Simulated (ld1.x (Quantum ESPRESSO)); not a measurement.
**A PAW potential for Ni, from input to tests**

Aim: build the potential from the settings below, then test how well it stands in for the atom: other configurations, scattering, ghost states and the plane-wave cutoff that it needs.

The numbers are computed with ld1.x (Quantum ESPRESSO) 7.5 (PBEsol, scalar-relativistic, spin-unpolarised reference atom).

## Step 1: The atom and the settings

The settings as typed:

| Item | Value |
| --- | --- |
| element | nickel (Ni, Z = 28) |
| type | PAW |
| frozen core | [Ne] |
| valence charge | 18 |
| reference configuration | 3s2 3p6 3d8 4s1.75 4p0 (charge +0.25) |
| partial waves | 3s (bound): rcut 1.00, rcutus 1.15 bohr; 4s (bound): rcut 1.00, rcutus 1.15 bohr; 3p (bound): rcut 1.10, rcutus 1.35 bohr; 4p (bound, empty): rcut 1.10, rcutus 1.35 bohr; 3d (bound): rcut 0.85, rcutus 1.10 bohr; 3d channel at 1.3 Ry: rcut 0.85, rcutus 1.10 bohr |
| local potential | all-electron potential smoothed inside 0.85 bohr (lloc = -2) |
| core correction | Bessel-smoothed model core, default radius (core density twice the valence density) |
| augmentation charge | PSQ, inside the norm-conserving radii |

The nodes and maxima of the atom's own shells, from an earlier all-electron run, set the scale for the radii.

All-electron outer shells of the reference configuration (PBEsol, scalar-relativistic, ld1.x):

```tsv
shell	level (eV)	outermost node (bohr)	outermost maximum (bohr)
2s	-982.95	0.07	0.21
2p	-846.26	–	0.16
3s	-112.90	0.30	0.64
3p	-73.38	0.27	0.65
3d	-11.01	–	0.63
4s	-7.44	0.92	2.21
4p	-2.64	1.00	2.98
```

## Step 2: The generation run

Ni.in reads:

```
 &input
   title='Ni', zed=28., rel=1, dft='PBESOL', iswitch=3,
   config='[Ar] 3d8 4s1.75 4p0',
   nld=3, rlderiv=1.50, eminld=-10.0, emaxld=5.0, deld=0.04
 /
 &inputp
   pseudotype=3, lpaw=.true., tm=.true., lloc=-2, rcloc=0.85,
   nlcc=.true., new_core_ps=.true.,
   which_augfun='PSQ', rmatch_augfun_nc=.true.,
   file_pseudopw='Ni.UPF', file_wfcaegen='ae.wfc', file_wfcncgen='nc.wfc', file_beta='beta', file_chi='chi', file_wfcusgen='us.wfc'
 /
6
3S  1  0   2.00   0.00  1.00  1.15  0.0
4S  2  0   1.75   0.00  1.00  1.15  0.0
3P  2  1   6.00   0.00  1.10  1.35  0.0
4P  3  1   0.00   0.00  1.10  1.35  0.0
3D  3  2   8.00   0.00  0.85  1.10  0.0
3D  3  2   0.00   1.30  0.85  1.10  0.0
 &test
   configts(1)='3s2 3p6 3d8 4s1.75 4p0'
 /
```

Run with:

```bash
$ ld1.x < Ni.in > Ni.out
```

Output in Ni.out (without the banner and most projector matrices):

```text
     Program LD1 v.7.5
     --------------------------- All-electron run ----------------------------

     Ni
     scalar relativistic calculation

     atomic number is 28.00
     dft =PBESOL   lsd =0 sic =0 latt =0  beta=0.20 tr2=1.0E-14
     Exchange-correlation= PBESOL
                           (   1   4  10   8   0   0   0)
     mesh =1195 r(mesh) =  98.77016 a.u. xmin = -7.00 dx = 0.01250
     1 Ry =  13.60569312 eV, c = 137.03599908

     n l     nl                  e(Ry)          e(Ha)          e(eV)
     1 0     1S 1( 2.00)      -603.1646      -301.5823     -8206.4726
     2 0     2S 1( 2.00)       -72.2455       -36.1227      -982.9496
     2 1     2P 1( 6.00)       -62.1990       -31.0995      -846.2611
     3 0     3S 1( 2.00)        -8.2980        -4.1490      -112.9000
     3 1     3P 1( 6.00)        -5.3934        -2.6967       -73.3807
     3 2     3D 1( 8.00)        -0.8095        -0.4048       -11.0144
     4 0     4S 1( 1.75)        -0.5471        -0.2736        -7.4439
     4 1     4P 1( 0.00)        -0.1941        -0.0970        -2.6408

     final scf error:  6.1E-16 reached in  28 iterations

     Etot =   -3038.352965 Ry,   -1519.176483 Ha,  -41338.898043 eV

     Ekin =    3080.221757 Ry,    1540.110879 Ha,   41908.551978 eV
     Encl =   -7291.195875 Ry,   -3645.597938 Ha,  -99201.773577 eV
     Eh   =    1296.329471 Ry,     648.164735 Ha,   17637.460966 eV
     Exc  =    -123.708318 Ry,     -61.854159 Ha,   -1683.137410 eV

     normalization and overlap integrals

     s(1S/1S) =  1.000000  <r> =   0.0541  <r2> =    0.0039  r(max) =   0.0353
     s(2S/2S) =  1.000000  <r> =   0.2451  <r2> =    0.0709  r(max) =   0.2055
     s(2P/2P) =  1.000000  <r> =   0.2154  <r2> =    0.0570  r(max) =   0.1641
     s(3S/3S) =  1.000000  <r> =   0.7407  <r2> =    0.6341  r(max) =   0.6410
     s(3P/3P) =  1.000000  <r> =   0.7791  <r2> =    0.7173  r(max) =   0.6491
     s(3D/3D) =  1.000000  <r> =   1.0066  <r2> =    1.3694  r(max) =   0.6331
     s(4S/4S) =  1.000000  <r> =   2.7174  <r2> =    8.5846  r(max) =   2.2096
     s(4P/4P) =  1.000000  <r> =   3.8937  <r2> =   18.1173  r(max) =   2.9826

     ------------------------ End of All-electron run ------------------------

     --------------------- Generating PAW atomic setup --------------------

      Generating local potential from pseudized AE potential:
      Matching radius rcloc =   0.8500
      Enforcing V''(0)=0 (lloc=-2)

      Local pseudo, rcloc= 0.855 Estimated cut-off energy=    42.93 Ry

      Computing core charge for nlcc:

       r > 0.35 : true rho core
      Core charge pseudized with two Bessel functions
      Integrated core pseudo-charge :   7.37
      Wfc-us  3S rcutus= 1.153  Estimated cut-off energy=    40.05 Ry
      Wfc-us  4S rcutus= 1.153  Estimated cut-off energy=    80.33 Ry
      Wfc-us  3P rcutus= 1.340  Estimated cut-off energy=    47.19 Ry
      Wfc-us  4P rcutus= 1.340  Estimated cut-off energy=    88.82 Ry
      Wfc-us  3D rcutus= 1.097  Estimated cut-off energy=    95.25 Ry
      Wfc-us  3D rcutus= 1.097  Estimated cut-off energy=   112.49 Ry

     Required augmentation: PSQ   radius:    1.350000

     Q pseudized with Bessel functions
     Expected ecutrho=     566.5671 due to l1=  2   l2=  2

     Estimated PAW energy = -425.894753 Ryd

     The PAW screened D coefficients
     8.72978     3.34739     0.00000     0.00000     0.00000     0.00000
     3.34739     1.04352     0.00000     0.00000     0.00000     0.00000
     0.00000     0.00000    -2.45225     0.40060     0.00000     0.00000
     0.00000     0.00000     0.40060    -0.05920     0.00000     0.00000
     0.00000     0.00000     0.00000     0.00000    -2.16834    -1.33530
     0.00000     0.00000     0.00000     0.00000    -1.33530    -0.79132

     The PAW descreened D coefficients (US)
     0.76996    -0.94342     0.00000     0.00000     0.00000     0.00000
    -0.94342    -0.63141     0.00000     0.00000     0.00000     0.00000
     0.00000     0.00000     4.01038    -0.40156     0.00000     0.00000
     0.00000     0.00000    -0.40156    -1.27580     0.00000     0.00000
     0.00000     0.00000     0.00000     0.00000     2.78569     2.29341
     0.00000     0.00000     0.00000     0.00000     2.29341     1.85483

     ------------------- End of pseudopotential generation -------------------

     [... the all-electron block is printed once more ...]


     Computing logarithmic derivative in   1.50918
     Computing logarithmic derivative in   1.50918
     Computing the partial wave expansion
     R is outside the sphere for l=    0 j= 0.00
     R is outside the sphere for l=    0 j= 0.00
     R is outside the sphere for l=    1 j= 0.00
     R is outside the sphere for l=    1 j= 0.00
     R is outside the sphere for l=    2 j= 0.00
     R is outside the sphere for l=    2 j= 0.00

     ---------------------- Testing the pseudopotential ----------------------

     Ni
     scalar relativistic calculation

     atomic number is 28.00   valence charge is 18.00
     dft = SLA  PW   PSX  PSC   lsd =0 sic =0 latt =0  beta=0.20 tr2=1.0E-14
     mesh =1195 r(mesh) =  98.77016 xmin = -7.00 dx = 0.01250

     n l     nl             e AE (Ry)        e PS (Ry)    De AE-PS (Ry)
     1 0     3S   1( 2.00)       -8.29800       -8.29795       -0.00005
     2 1     3P   1( 6.00)       -5.39338       -5.39334       -0.00004
     3 2     3D   1( 8.00)       -0.80954       -0.80952       -0.00003
     2 0     4S   1( 1.75)       -0.54711       -0.54710       -0.00001
     3 1     4P   1( 0.00)       -0.19409       -0.19409       -0.00001

     eps = 1.4E-15  iter =  6

     Etot =   -3038.352965 Ry,   -1519.176483 Ha,  -41338.898043 eV
     Etotps =  -425.894765 Ry,    -212.947383 Ha,   -5794.593478 eV

     Ekin =     380.389315 Ry,     190.194657 Ha,    5175.460283 eV
     Encl =    -976.169295 Ry,    -488.084648 Ha,  -13281.459867 eV
     Ehrt =     293.593713 Ry,     146.796857 Ha,    3994.545965 eV
     Ecxc =    -123.708498 Ry,     -61.854249 Ha,   -1683.139858 eV
     (Ecc =     -41.035606 Ry,     -20.517803 Ha,    -558.317863 eV)

     ---------------------- End of pseudopotential test ----------------------
```

Wall time 1.6 s (1 thread, shared host). This counts the later configuration tests of the new file too.

Partial waves on a coarse radial grid (AE all-electron, PS pseudo):

| r (bohr) | 4p AE | 4p PS | 3s AE | 3s PS |
| --- | --- | --- | --- | --- |
| 0.068 | -0.0772 | 0.0155 | 0.0297 | 0.2836 |
| 0.135 | -0.1106 | 0.0585 | -0.6173 | 0.5507 |
| 0.202 | -0.0695 | 0.1227 | -0.6250 | 0.7942 |
| 0.270 | 0.0055 | 0.1993 | -0.2244 | 1.0073 |
| 0.338 | 0.0802 | 0.2758 | 0.2798 | 1.1785 |
| 0.405 | 0.1373 | 0.3399 | 0.7131 | 1.3014 |
| 0.473 | 0.1734 | 0.3843 | 1.0278 | 1.3779 |
| 0.540 | 0.1882 | 0.4021 | 1.2114 | 1.4070 |
| 0.608 | 0.1854 | 0.3920 | 1.2903 | 1.3935 |
| 0.675 | 0.1691 | 0.3567 | 1.2896 | 1.3440 |
| 0.742 | 0.1431 | 0.3015 | 1.2363 | 1.2660 |
| 0.810 | 0.1100 | 0.2326 | 1.1493 | 1.1665 |
| 0.878 | 0.0726 | 0.1586 | 1.0451 | 1.0550 |
| 0.945 | 0.0335 | 0.0874 | 0.9361 | 0.9413 |
| 1.013 | -0.0071 | 0.0218 | 0.8265 | 0.8285 |
| 1.080 | -0.0469 | -0.0343 | 0.7238 | 0.7241 |
| 1.148 | -0.0865 | -0.0826 | 0.6275 | 0.6275 |
| 1.215 | -0.1242 | -0.1236 | 0.5416 | 0.5416 |
| 1.283 | -0.1608 | -0.1608 | 0.4640 | 0.4640 |
| 1.350 | -0.1951 | -0.1951 | 0.3966 | 0.3966 |
| 1.418 | -0.2279 | -0.2279 | 0.3369 | 0.3369 |
| 1.485 | -0.2582 | -0.2582 | 0.2860 | 0.2860 |
| 1.553 | -0.2870 | -0.2870 | 0.2416 | 0.2416 |
| 1.620 | -0.3133 | -0.3133 | 0.2040 | 0.2040 |
| 1.688 | -0.3381 | -0.3381 | 0.1716 | 0.1716 |
| 1.755 | -0.3607 | -0.3607 | 0.1444 | 0.1444 |

## Step 3: Transferability test

Ni.test.in reads:

```
 &input
   title='Ni', zed=28., rel=1, dft='PBESOL', iswitch=2,
   config='[Ar] 3d8 4s1.75 4p0'
 /
 &test
   file_pseudo='Ni.UPF', nconf=8,
   configts(1)='3s2 3p6 3d8 4s1.75 4p0',
   configts(2)='3s2 3p6 3d8 4s2 4p0',
   configts(3)='3s2 3p6 3d8 4s1 4p0',
   configts(4)='3s2 3p6 3d8 4s0 4p0',
   configts(5)='3s2 3p6 3d7 4s2 4p0',
   configts(6)='3s2 3p6 3d8 4s0 4p1',
   configts(7)='3s2 3p6 3d8 4s0 4p2',
   configts(8)='3s2 3p6 3d8 4s1.5 4p0'
 /
```

Run with:

```bash
$ ld1.x < Ni.test.in > Ni.test.out
```

Ni.test.out, the pseudopotential blocks:

```text
     ---------------------- Testing the pseudopotential ----------------------

     Ni
     scalar relativistic calculation

     atomic number is 28.00   valence charge is 18.00
     dft =SLA  PW   PSX  PSC   lsd =0 sic =0 latt =0  beta=0.20 tr2=1.0E-14
     mesh =1195 r(mesh) =  98.77016 xmin = -7.00 dx = 0.01250

     n l     nl             e AE (Ry)        e PS (Ry)    De AE-PS (Ry)
     1 0     3S   1( 2.00)       -8.29800       -8.29795       -0.00005
     2 1     3P   1( 6.00)       -5.39338       -5.39334       -0.00004
     3 2     3D   1( 8.00)       -0.80954       -0.80952       -0.00003
     2 0     4S   1( 1.75)       -0.54711       -0.54710       -0.00001
     3 1     4P   1( 0.00)       -0.19409       -0.19409       -0.00001

     eps = 2.2E-15  iter =  6

     Etot =   -3038.352965 Ry,   -1519.176483 Ha,  -41338.898043 eV
     Etotps =  -425.894765 Ry,    -212.947383 Ha,   -5794.593478 eV

     Ekin =     380.389315 Ry,     190.194657 Ha,    5175.460283 eV
     Encl =    -976.169295 Ry,    -488.084648 Ha,  -13281.459867 eV
     Ehrt =     293.593713 Ry,     146.796857 Ha,    3994.545965 eV
     Ecxc =    -123.708498 Ry,     -61.854249 Ha,   -1683.139858 eV
     (Ecc =     -41.035606 Ry,     -20.517803 Ha,    -558.317863 eV)

     ---------------------- End of pseudopotential test ----------------------

     ---------------------- Testing the pseudopotential ----------------------

     Ni
     [...]
     n l     nl             e AE (Ry)        e PS (Ry)    De AE-PS (Ry)
     1 0     3S   1( 2.00)       -8.14198       -8.14219        0.00022
     2 1     3P   1( 6.00)       -5.23711       -5.23733        0.00022
     3 2     3D   1( 8.00)       -0.65417       -0.65435        0.00018
     2 0     4S   1( 2.00)       -0.41616       -0.41612       -0.00004
     3 1     4P   1( 0.00)       -0.08762       -0.08771        0.00009

     eps = 6.4E-15  iter = 11

     Etot =   -3038.473244 Ry,   -1519.236622 Ha,  -41340.534517 eV
     Etotps =  -426.015049 Ry,    -213.007525 Ha,   -5796.230026 eV
     dEtot_ae =      -0.120279 Ry
     dEtot_ps =      -0.120284 Ry,   Delta E=       0.000005 Ry

     [...]
     ---------------------- End of pseudopotential test ----------------------

     ---------------------- Testing the pseudopotential ----------------------

     Ni
     [...]
     n l     nl             e AE (Ry)        e PS (Ry)    De AE-PS (Ry)
     1 0     3S   1( 2.00)       -8.81180       -8.81078       -0.00102
     2 1     3P   1( 6.00)       -5.90798       -5.90697       -0.00100
     3 2     3D   1( 8.00)       -1.31961       -1.31885       -0.00077
     2 0     4S   1( 1.00)       -0.96845       -0.96856        0.00011
     3 1     4P   1( 0.00)       -0.55314       -0.55479        0.00165

     eps = 1.8E-15  iter = 17

     Etot =   -3037.787020 Ry,   -1518.893510 Ha,  -41331.197968 eV
     Etotps =  -425.328732 Ry,    -212.664366 Ha,   -5786.892198 eV
     dEtot_ae =       0.565945 Ry
     dEtot_ps =       0.566034 Ry,   Delta E=      -0.000089 Ry

     [...]
     ---------------------- End of pseudopotential test ----------------------

     ---------------------- Testing the pseudopotential ----------------------

     Ni
     [...]
     n l     nl             e AE (Ry)        e PS (Ry)    De AE-PS (Ry)
     1 0     3S   1( 2.00)       -9.58546       -9.58276       -0.00269
     2 1     3P   1( 6.00)       -6.68239       -6.67969       -0.00269
     3 2     3D   1( 8.00)       -2.08291       -2.08079       -0.00211
     2 0     4S   1( 0.00)       -1.57641       -1.57675        0.00034
     3 1     4P   1( 0.00)       -1.08772       -1.10533        0.01761  !

     eps = 7.7E-15  iter = 11

     Etot =   -3036.518386 Ry,   -1518.259193 Ha,  -41313.937317 eV
     Etotps =  -424.059748 Ry,    -212.029874 Ha,   -5769.626804 eV
     dEtot_ae =       1.834579 Ry
     dEtot_ps =       1.835017 Ry,   Delta E=      -0.000437 Ry

     [...]
     ---------------------- End of pseudopotential test ----------------------

     ---------------------- Testing the pseudopotential ----------------------

     Ni
     [...]
     n l     nl             e AE (Ry)        e PS (Ry)    De AE-PS (Ry)
     1 0     3S   1( 2.00)       -9.32653       -9.34238        0.01585  !
     2 1     3P   1( 6.00)       -6.40837       -6.42288        0.01451  !
     3 2     3D   1( 7.00)       -1.76634       -1.77950        0.01316  !
     2 0     4S   1( 2.00)       -1.10409       -1.10358       -0.00051
     3 1     4P   1( 0.00)       -0.64347       -0.70373        0.06027  !

     eps = 1.1E-15  iter = 15

     Etot =   -3037.286252 Ry,   -1518.643126 Ha,  -41324.384667 eV
     Etotps =  -424.822625 Ry,    -212.411312 Ha,   -5780.006261 eV
     dEtot_ae =       1.066713 Ry
     dEtot_ps =       1.072141 Ry,   Delta E=      -0.005427 Ry

     [...]
     ---------------------- End of pseudopotential test ----------------------

     ---------------------- Testing the pseudopotential ----------------------

     Ni
     [...]
     n l     nl             e AE (Ry)        e PS (Ry)    De AE-PS (Ry)
     1 0     3S   1( 2.00)       -8.93360       -8.90015       -0.03345  !
     2 1     3P   1( 6.00)       -6.02985       -5.99732       -0.03252  !
     3 2     3D   1( 8.00)       -1.43640       -1.40900       -0.02740  !
     2 0     4S   1( 0.00)       -1.04082       -1.03293       -0.00788  !
     3 1     4P   1( 1.00)       -0.61650       -0.61432       -0.00218

     eps = 5.8E-15  iter = 22

     Etot =   -3037.367138 Ry,   -1518.683569 Ha,  -41325.485179 eV
     Etotps =  -424.912277 Ry,    -212.456138 Ha,   -5781.226039 eV
     dEtot_ae =       0.985827 Ry
     dEtot_ps =       0.982489 Ry,   Delta E=       0.003339 Ry

     [...]
     ---------------------- End of pseudopotential test ----------------------

     ---------------------- Testing the pseudopotential ----------------------

     Ni
     [...]
     n l     nl             e AE (Ry)        e PS (Ry)    De AE-PS (Ry)
     1 0     3S   1( 2.00)       -8.41185       -8.38865       -0.02320  !
     2 1     3P   1( 6.00)       -5.50764       -5.48506       -0.02258  !
     3 2     3D   1( 8.00)       -0.91605       -0.89736       -0.01869  !
     2 0     4S   1( 0.00)       -0.57760       -0.57344       -0.00415
     3 1     4P   1( 2.00)       -0.20744       -0.20577       -0.00167

     eps = 6.0E-15  iter = 15

     Etot =   -3037.771887 Ry,   -1518.885944 Ha,  -41330.992073 eV
     Etotps =  -425.314803 Ry,    -212.657401 Ha,   -5786.702690 eV
     dEtot_ae =       0.581078 Ry
     dEtot_ps =       0.579962 Ry,   Delta E=       0.001116 Ry

     [...]
     ---------------------- End of pseudopotential test ----------------------

     ---------------------- Testing the pseudopotential ----------------------

     Ni
     [...]
     n l     nl             e AE (Ry)        e PS (Ry)    De AE-PS (Ry)
     1 0     3S   1( 2.00)       -8.46208       -8.46174       -0.00034
     2 1     3P   1( 6.00)       -5.55774       -5.55740       -0.00033
     3 2     3D   1( 8.00)       -0.97270       -0.97245       -0.00025
     2 0     4S   1( 1.50)       -0.68330       -0.68332        0.00002
     3 1     4P   1( 0.00)       -0.30815       -0.30826        0.00012

     eps = 8.3E-15  iter =  9

     Etot =   -3038.199279 Ry,   -1519.099640 Ha,  -41336.807037 eV
     Etotps =  -425.741066 Ry,    -212.870533 Ha,   -5792.502295 eV
     dEtot_ae =       0.153686 Ry
     dEtot_ps =       0.153699 Ry,   Delta E=      -0.000013 Ry

     [...]
     ---------------------- End of pseudopotential test ----------------------
```

Excitation and ionisation energies from 3s2 3p6 3d8 4s1.75 4p0, with the error of the potential.

```tsv
valence configuration	charge	ΔE all-electron (eV)	error AE − PS (meV)
3s2 3p6 3d8 4s2 4p0	0	-1.636	+0.1
3s2 3p6 3d8 4s1 4p0	+1	7.700	-1.2
3s2 3p6 3d8 4s0 4p0	+2	24.961	-5.9
3s2 3p6 3d7 4s2 4p0	+1	14.513	-74
3s2 3p6 3d8 4s0 4p1	+1	13.413	+45
3s2 3p6 3d8 4s0 4p2	0	7.906	+15
3s2 3p6 3d8 4s1.5 4p0	+0.5	2.091	-0.2
```

## Step 4: Logarithmic derivatives

Taken from the files of the generation run. The phase is arctan(r·u′/u) with u = r·R, unwrapped, with energies in Ry. A pole is an energy at which the radial function vanishes at the test radius. The pseudo phase is shifted by a multiple of π to meet the all-electron one at the reference energy. Levels narrower than the energy grid can be missing from the poles. Left out: p, where the overlap operator is not positive , so their phases aren't trusted. The last column is the largest difference on the grid between −1 and +1 Ry.

| channel | radius (bohr) | reference (Ry) | poles AE | poles PS | window around the reference with phases within 0.05 rad (Ry) | largest difference near zero (rad) |
| --- | --- | --- | --- | --- | --- | --- |
| s | 1.51 | -0.55 | -7.90 | -7.90 | the whole range | 0.000 |
| d | 1.51 | -0.81 | 0.21 | 0.21 | the whole range | 0.000 |

Phases (rad) along the scan:

| E (Ry) | s AE | s PS | d AE | d PS |
| --- | --- | --- | --- | --- |
| -10.00 | 1.237 | 1.237 | 1.361 | 1.361 |
| -9.52 | 1.167 | 1.167 | 1.355 | 1.355 |
| -9.04 | 0.961 | 0.961 | 1.349 | 1.349 |
| -8.56 | -0.560 | -0.560 | 1.343 | 1.343 |
| -8.08 | -1.495 | -1.495 | 1.336 | 1.336 |
| -7.60 | -1.644 | -1.644 | 1.328 | 1.328 |
| -7.12 | -1.705 | -1.705 | 1.319 | 1.319 |
| -6.64 | -1.742 | -1.742 | 1.309 | 1.309 |
| -6.16 | -1.768 | -1.768 | 1.298 | 1.298 |
| -5.68 | -1.790 | -1.790 | 1.285 | 1.285 |
| -5.20 | -1.810 | -1.810 | 1.270 | 1.270 |
| -4.72 | -1.830 | -1.830 | 1.251 | 1.251 |
| -4.24 | -1.850 | -1.850 | 1.228 | 1.228 |
| -3.76 | -1.871 | -1.871 | 1.198 | 1.198 |
| -3.28 | -1.895 | -1.895 | 1.157 | 1.157 |
| -2.80 | -1.921 | -1.921 | 1.097 | 1.097 |
| -2.32 | -1.951 | -1.951 | 0.998 | 0.998 |
| -1.84 | -1.986 | -1.986 | 0.795 | 0.795 |
| -1.36 | -2.029 | -2.029 | 0.247 | 0.246 |
| -0.88 | -2.082 | -2.082 | -0.816 | -0.816 |
| -0.40 | -2.149 | -2.149 | -1.337 | -1.337 |
| 0.08 | -2.236 | -2.236 | -1.536 | -1.536 |
| 0.56 | -2.354 | -2.354 | -1.641 | -1.641 |
| 1.04 | -2.517 | -2.517 | -1.711 | -1.711 |
| 1.52 | -2.742 | -2.743 | -1.766 | -1.766 |
| 2.00 | -3.036 | -3.037 | -1.815 | -1.815 |
| 2.48 | -3.369 | -3.371 | -1.864 | -1.864 |
| 2.96 | -3.678 | -3.679 | -1.917 | -1.917 |
| 3.44 | -3.920 | -3.922 | -1.977 | -1.977 |
| 3.92 | -4.096 | -4.098 | -2.051 | -2.051 |
| 4.40 | -4.224 | -4.225 | -2.147 | -2.148 |
| 4.88 | -4.318 | -4.319 | -2.279 | -2.280 |

## Step 5: Cutoff and ghost test in a Bessel basis

A separate test, outside the generator: the pseudo-atom's Hamiltonian at the reference potential is diagonalised in spherical Bessel functions j_l(qr) that vanish at 20 bohr, with q² up to the cutoff.

No cutoffs are read. The overlap operator is not positive in p (lowest eigenvalue -23.073), so the test is not defined there. The ghost test is not conclusive.

## Step 6: What came out

| quantity | value |
| --- | --- |
| cutoffs | not determined |
| bound ghosts | not determined |
| largest test error (AE − PS) | -74 meV, for 3s2 3p6 3d7 4s2 4p0 |
| largest phase difference near zero energy, channels read | 0.000 rad |
| lowest eigenvalue of the overlap (Bessel basis) | -23.073 (p) |
| density cutoff estimated by the generator | 567 Ry |

What this shows: The overlap operator is not positive definite in p, so a plane-wave run would break down once the basis is large enough. By total energies transferability is fair: the largest error is 74 meV on 14.5 eV, for 3s2 3p6 3d7 4s2 4p0. No cutoffs are read. Ghosts could not be judged. Near zero energy the phases of the channels with partial waves that could be evaluated agree within 0.001 rad.
